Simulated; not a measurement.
# YIr2Si2: the cost of one run

Program: an electronic-structure code. Level of theory: DFT PBE, scalar-relativistic, plane waves, PAW. These are calculated values, not measurements.

The COD entry's cell or inner coordinates are ideal or old and differ from later refinements, so a difference from it is no clean test against experiment.

### Step 1. The structure to begin with

Symmetry: I4/mmm, No. 139, tetragonal system. The conventional cell has a = 4.078 Å, b = 4.078 Å, c = 9.994 Å, α = 90.00°, β = 90.00°, γ = 90.00°. Y (site symmetry 4/mmm) has 8 Si at 3.13 Å and 8 Ir at 3.22 Å as nearest neighbours. Around Si (site symmetry 4mm) lie 4 Ir at 2.41 Å and 1 Si at 2.43 Å and 4 Y at 3.13 Å. Ir (site symmetry -4m2) has 4 Si at 2.41 Å as nearest neighbours.

Coordinates:

```xyz
5
Lattice="-2.0388 2.0388 4.9972 2.0388 -2.0388 4.9972 2.0388 2.0388 -4.9972" Properties=species:S:1:pos:R:3 pbc="T T T"
Y     0.0000    0.0000    0.0000
Si    0.0000    0.0000    3.7827
Si    0.0000    0.0000    6.2117
Ir    0.0000    2.0388    2.4986
Ir    2.0388    0.0000    2.4986
```

This cell comes from an earlier session at PBE: 16.617 Å³/atom at 0.00 GPa, on a 6×6×6 mesh.

### Step 2. Antiferromagnetic, in the cell as typed

The input, input.yaml:

```yaml
crystal:
  lattice:
    - [-2.0387545345, 2.0387545345, 4.9972298117]
    - [2.0387545345, -2.0387545345, 4.9972298117]
    - [2.0387545345, 2.0387545345, -4.9972298117]
  atoms:
    - { symbol: "Y", position: [0.0, 0.0, 0.0] }
    - { symbol: Si, position: [0.3784836293, 0.3784836293, 0.0] }
    - { symbol: Si, position: [0.6215163707, 0.6215163707, 0.0] }
    - { symbol: Ir, position: [0.75, 0.25, 0.5], spin: 1.0 }
    - { symbol: Ir, position: [0.25, 0.75, 0.5], spin: -1.0 }
basis:
  ecutwfc: 300
  ecutrho_ratio: 4
kpoints:
  mp_grid: { grid: [6, 6, 6] }
hamiltonian:
  xc: pbe
scf:
  occupations: { method: gaussian, width: 0.05 }
  lower_state_search: "off"
output:
  forces: true
  stress: true
  eigenvalues: true
  populations: true
magnetization:
  spin_polarized: true
```

Command:

```sh
> dft run input.yaml --threads 1 --pin off --max-ram 2560MiB --backend cpu --events-out ev --progress --plain --runs-dir out
```

Q: Estimate wall time and peak memory on 1 thread of Arm Neoverse V2, shared host.

About 14 s, with a peak of 0.35 GiB.
